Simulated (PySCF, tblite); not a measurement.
# C₅H₂FNSe₂: geometry, infrared bands and NMR shifts

What infrared bands and NMR shifts should C₅H₂FNSe₂ (`N#CC1=C[Se]C=C(F)[Se]1`) show?

Programs: tblite 0.8.0 and PySCF 2.14.0, with density-fitted response routines of our own. Each step states its level of theory. These are calculated values for one molecule in the gas phase, unless marked as measured. Atoms are numbered from 0 throughout.

## 1. The molecule as given

11 atoms, charge 0, multiplicity 1; geometry from: force field or distance geometry start.

Bonds of the start (Å): N0–C1 1.17, C1–C2 1.42, C2–C3 1.35, C3–Se4 1.92, Se4–C5 1.93, C5–C6 1.34, C6–F7 1.36, C6–Se8 1.93, Se8–C2 1.93, C3–H9 1.08, C5–H10 1.08.

## 2. Optimising the geometry with GFN2-xTB

Job settings and geometry (Å):

```
{"job": {"kind": "relax", "xc": "GFN2-xTB", "basis": "xTB"}, "charge": 0, "multiplicity": 1}
N      3.313900    -0.994800     0.767700
C      2.324200    -0.616200     0.260500
C      1.125100    -0.163700    -0.345600
C      0.770700     1.137600    -0.292200
Se    -0.933400     1.725500    -0.957400
C     -1.836600     0.416100     0.130600
C     -1.487100    -0.872800     0.063400
F     -2.033400    -1.764500     0.933000
Se    -0.080500    -1.455800    -1.128800
H      1.395600     1.842900     0.239700
H     -2.553100     0.748500     0.873100
```

Command:

```
> OMP_NUM_THREADS=1 python probes_run.py task.json out
```

The driver reads the jobs from task.json and runs them one after another.

Standard output:

```text
step      E/eV     max force
  0    -696.74481    3.279
  1    -696.57687    9.587
  2    -696.83241    0.640
  3    -696.85001    0.472
  4    -696.87959    0.532
  5    -696.88861    0.374
  6    -696.90653    0.375
  7    -696.91535    0.349
  8    -696.92490    0.304
  9    -696.93107    0.222
 10    -696.93864    0.285
 11    -696.94892    0.350
 12    -696.96201    0.345
 13    -696.97314    0.254
 14    -696.98006    0.210
 15    -696.98449    0.164
 16    -696.98840    0.155
 17    -696.99178    0.129
 18    -696.99388    0.148
 19    -696.99509    0.136
 20    -696.99605    0.097
 21    -696.99708    0.078
 22    -696.99820    0.095
 23    -696.99948    0.130
 24    -697.00120    0.143
 25    -697.00377    0.177
 26    -697.00709    0.181
 27    -697.01006    0.159
 28    -697.01203    0.123
 29    -697.01333    0.093
 30    -697.01448    0.085
 31    -697.01562    0.099
 32    -697.01658    0.101
 33    -697.01734    0.125
 34    -697.01796    0.059
 35    -697.01842    0.058
 36    -697.01872    0.066
 37    -697.01886    0.041
 38    -697.01898    0.046
 39    -697.01916    0.043
 40    -697.01940    0.049
 41    -697.01964    0.065
 42    -697.01983    0.062
 43    -697.01994    0.044
 44    -697.02000    0.023
 45    -697.02005    0.025
 46    -697.02010    0.032
 47    -697.02014    0.026
 48    -697.02016    0.017
 49    -697.02018    0.014
 50    -697.02020    0.023
 51    -697.02023    0.029
 52    -697.02027    0.024
 53    -697.02029    0.014
 54    -697.02031    0.011
 55    -697.02032    0.012
 56    -697.02033    0.011
 57    -697.02034    0.006
```

Relaxation path: (not every step is listed) (the energy doesn't fall at every step)

```csv
step,energy from step 0 (eV),largest force (eV/Å)
0,0.0000,3.2790
1,0.1679,9.5871
2,-0.0876,0.6400
3,-0.1052,0.4720
4,-0.1348,0.5319
5,-0.1438,0.3738
6,-0.1617,0.3747
7,-0.1705,0.3490
8,-0.1801,0.3041
12,-0.2172,0.3453
16,-0.2436,0.1545
20,-0.2512,0.0975
24,-0.2564,0.1429
28,-0.2672,0.1230
32,-0.2718,0.1014
36,-0.2739,0.0655
40,-0.2746,0.0492
44,-0.2752,0.0232
48,-0.2754,0.0170
52,-0.2755,0.0240
53,-0.2755,0.0136
54,-0.2755,0.0106
55,-0.2755,0.0121
56,-0.2755,0.0106
57,-0.2755,0.0064
```

Distances of close pairs at the start and the end, largest changes first:

```csv
bond,before (Å),after (Å),change (Å)
C3–Se4,1.921,1.886,-0.036
Se4–C5,1.927,1.895,-0.032
N0–C1,1.175,1.147,-0.028
C6–Se8,1.934,1.911,-0.023
C6–F7,1.360,1.342,-0.018
C2–C3,1.350,1.339,-0.011
C5–C6,1.337,1.326,-0.011
C1–C2,1.418,1.407,-0.011
```

The end geometry stands in the next job.

## 3. Vibrational analysis with GFN2-xTB

Job settings and geometry (Å):

```
{"job": {"kind": "ir", "xc": "GFN2-xTB", "basis": "xTB"}, "charge": 0, "multiplicity": 1}
N      3.526045    -0.913827     0.472279
C      2.471742    -0.572593     0.176533
C      1.174869    -0.168615    -0.190519
C      0.831796     1.124995    -0.218254
Se    -0.880298     1.817796    -0.599406
C     -1.922601     0.412257     0.128968
C     -1.578081    -0.867988     0.095764
F     -2.351357    -1.798902     0.675176
Se     0.002388    -1.647477    -0.643682
H      1.561879     1.886530     0.026622
H     -2.830958     0.730494     0.620418
```

Standard output:

```text
mode    cm-1     km/mol
  1      37.9      0.21
  2     106.9      4.82
  3     116.6      6.29
  4     161.9      0.65
  5     225.2      3.20
  6     264.8      2.75
  7     307.3      6.95
  8     318.6      7.38
  9     362.9     16.20
 10     403.4      0.99
 11     408.3      1.38
 12     472.9      0.32
 13     514.6     11.37
 14     530.2     15.35
 15     682.6     11.71
 16     714.6     61.94
 17     742.6     27.61
 18     756.3      6.80
 19    1035.6     98.34
 20    1054.7    117.62
 21    1138.5     19.65
 22    1164.6     20.31
 23    1544.9    133.04
 24    1608.9     30.85
 25    2347.1    261.39
 26    3028.0      1.58
 27    3054.5      2.31
```

The strongest bands and the atoms that carry them (share of the mass-weighted mode):

```csv
cm⁻¹,km/mol,atoms
715,61.9,"H10 39 %, C5 34 %, C3 11 %"
743,27.6,"H10 47 %, C5 26 %, H9 10 %"
1036,98.3,"C2 33 %, C6 18 %, F7 15 %, N0 11 %"
1055,117.6,"C6 28 %, C2 25 %, F7 20 %"
1165,20.3,"H9 78 %, C2 10 %"
1545,133.0,"C2 53 %, C3 41 %"
1609,30.9,"C6 52 %, C5 42 %"
2347,261.4,"C1 60 %, N0 39 %"
```

## 4. Shielding tensors: PBE0/pcSseg-1

Same as in step 3 but for these lines:

```diff
@@ -1,2 +1,2 @@
-{"job": {"kind": "ir", "xc": "GFN2-xTB", "basis": "xTB"}, "charge": 0, "multiplicity": 1}
+{"job": {"kind": "nmr", "xc": "PBE0", "basis": "pcSseg-1"}, "charge": 0, "multiplicity": 1}
 N      3.526045    -0.913827     0.472279
```

With the program's defaults for keys left out, this is: GIAO PBE0/pcSseg-1 NMR shielding, non-relativistic, gas phase.

Standard output:

```text
coarse grid: 55928 points
cycle   1  E = -5147.7549110234  dE = -3.866e-01  |g| = 1.117e+00  |ddm| = 4.072e+00
cycle   2  E = -5147.5468028597  dE =  2.081e-01  |g| = 1.307e+00  |ddm| = 1.568e+00
cycle   3  E = -5147.7817988544  dE = -2.350e-01  |g| = 5.842e-01  |ddm| = 1.440e+00
cycle   4  E = -5147.8501799441  dE = -6.838e-02  |g| = 1.518e-01  |ddm| = 4.830e-01
cycle   5  E = -5147.8539544628  dE = -3.775e-03  |g| = 4.734e-02  |ddm| = 1.531e-01
cycle   6  E = -5147.8543965511  dE = -4.421e-04  |g| = 1.073e-02  |ddm| = 4.069e-02
cycle   7  E = -5147.8544159538  dE = -1.940e-05  |g| = 4.679e-03  |ddm| = 1.446e-02
cycle   8  E = -5147.8544208528  dE = -4.899e-06  |g| = 1.060e-03  |ddm| = 4.972e-03
final grid: 115528 points
cycle   9  E = -5147.8544517823  dE =  6.421e-07  |g| = 1.995e-03  |ddm| = 3.040e-03
cycle  10  E = -5147.8544488133  dE =  2.969e-06  |g| = 4.037e-03  |ddm| = 5.103e-03
cycle  11  E = -5147.8544526781  dE = -3.865e-06  |g| = 4.056e-04  |ddm| = 3.532e-03
cycle  12  E = -5147.8544527123  dE = -3.419e-08  |g| = 8.390e-05  |ddm| = 3.815e-04
cycle  13  E = -5147.8544527139  dE = -1.590e-09  |g| = 1.138e-05  |ddm| = 8.341e-05
cycle  14  E = -5147.8544527139  dE = -1.728e-11  |g| = 5.360e-06  |ddm| = 1.674e-05
converged SCF energy = -5147.8544527139

GIAO shielding tensors (ppm)
atom      isotropic    diamagn.    paramagn.     s11        s22        s33       span
  0 N      -50.094     339.257    -389.351   -207.086   -175.835    232.638    439.723
  1 C       67.622     256.912    -189.289    -52.732    -41.303    296.902    349.634
  2 C       69.457     254.451    -184.994    -26.412     89.336    145.448    171.860
  3 C       31.000     249.345    -218.345    -76.846     17.422    152.425    229.271
  4 Se    1404.991    2995.180   -1590.188    901.430   1420.754   1892.790    991.360
  5 C       78.252     255.788    -177.537    -12.295     88.886    158.164    170.459
  6 C       17.873     248.525    -230.653    -66.934     38.823     81.730    148.663
  7 F      243.165     472.344    -229.179    116.975    252.454    360.067    243.092
  8 Se    1265.598    2993.567   -1727.969    507.205   1580.178   1709.412   1202.207
  9 H       24.087      28.997      -4.910     19.810     25.680     26.771      6.961
 10 H       25.673      28.295      -2.621     20.417     26.140     30.463     10.046
```

Wall time 42 s (1 thread of Arm Neoverse V1, shared host); peak memory 1.1 GiB.

The references, computed at this level on geometries of the same kind, shield at (ppm): 1H TMS 31.72, 13C TMS 186.9, 19F CFCl3 170.9, 15N NH3 267.7, 77Se Me2Se 1758. Their shielding less the atom's gives the shift. The references are single molecules in the gas phase, so shifts against H2O, NH3, PH3, H3PO4 or CFCl3 are not on the usual liquid scales and can be off by tens of ppm.

```csv
atoms,environment,σ (ppm),δ (ppm)
C6,fully substituted alkene carbon,17.9,169.1
C3,alkene CH,31.0,155.9
C1,nitrile carbon,67.6,119.3
C2,fully substituted alkene carbon,69.5,117.5
C5,alkene CH,78.3,108.7
H9,hydrogen on an alkene CH,24.09,7.63
H10,hydrogen on an alkene CH,25.67,6.04
N0,nitrile nitrogen,-50.1,317.8
Se8,"selenium bonded to 2 C, in a 6-membered ring",1266,493
Se4,"selenium bonded to 2 C, in a 6-membered ring",1405,353
F7,vinylic fluorine,243.2,-72.2
```

The run also stored atomic charges by several schemes (e):

```csv
atoms,Mulliken,IAO,Hirshfeld,ESP fit
N0,-0.23,-0.22,-0.20,-0.49
C1,0.18,0.13,0.06,0.56
C2,-0.31,-0.18,-0.04,-0.31
C3,-0.08,-0.27,-0.06,-0.17
Se4,0.16,0.33,0.14,0.09
C5,-0.22,-0.37,-0.12,-0.34
C6,0.22,0.14,0.04,0.15
F7,-0.25,-0.25,-0.07,-0.11
Se8,0.21,0.30,0.13,0.13
```

Mayer bond orders: N0–C1 2.99, C1–C2 1.04, C2–C3 1.65, C3–Se4 1.10, Se4–C5 1.03, C5–C6 1.74, C6–F7 0.93, C6–Se8 1.02, Se8–C2 1.02.

Ring of atoms C2, C3, Se4, C5, C6, Se8: NICS(0) -6.3, NICS(1) -4.0, NICS(1)zz 0.9 ppm (means of both faces).

The two faces differ (NICS(1)zz 3.8 and -2.0 ppm).

## 5. Outcome

| quantity | value |
| --- | --- |
| strongest single infrared mode (GFN2-xTB) | 2347 cm⁻¹, 261 km/mol |
| zero-point energy (GFN2-xTB) | 33.0 kcal/mol |
| 13C shifts against TMS (PBE0/pcSseg-1) | 169.1, 155.9, 119.3, 117.5, 108.7 ppm |
| 1H shifts against TMS (PBE0/pcSseg-1) | 7.63, 6.04 ppm |
| 15N shifts against NH3 (PBE0/pcSseg-1) | 317.8 ppm |
| 77Se shifts against Me2Se (PBE0/pcSseg-1) | 493, 353 ppm |
| 19F shifts against CFCl3 (PBE0/pcSseg-1) | -72.2 ppm |

In words: The optimisation took 57 steps and gained 0.276 eV; among the close pairs (by a distance rule), C3–Se4 changed most, from 1.921 to 1.886 Å. All 27 modes are real, so the xTB geometry is a minimum. The strongest single mode, at 2347 cm⁻¹, moves mainly C1 and N0. Unscaled tight-binding wavenumbers are off by several per cent, some by more. Its intensities can rank the bands wrongly. At PBE0/pcSseg-1: The largest span, 1202 ppm, is at Se8, where the paramagnetic term is -1728 ppm. Spin-orbit coupling is left out, which matters for shieldings and couplings at and beside the heavy atoms.
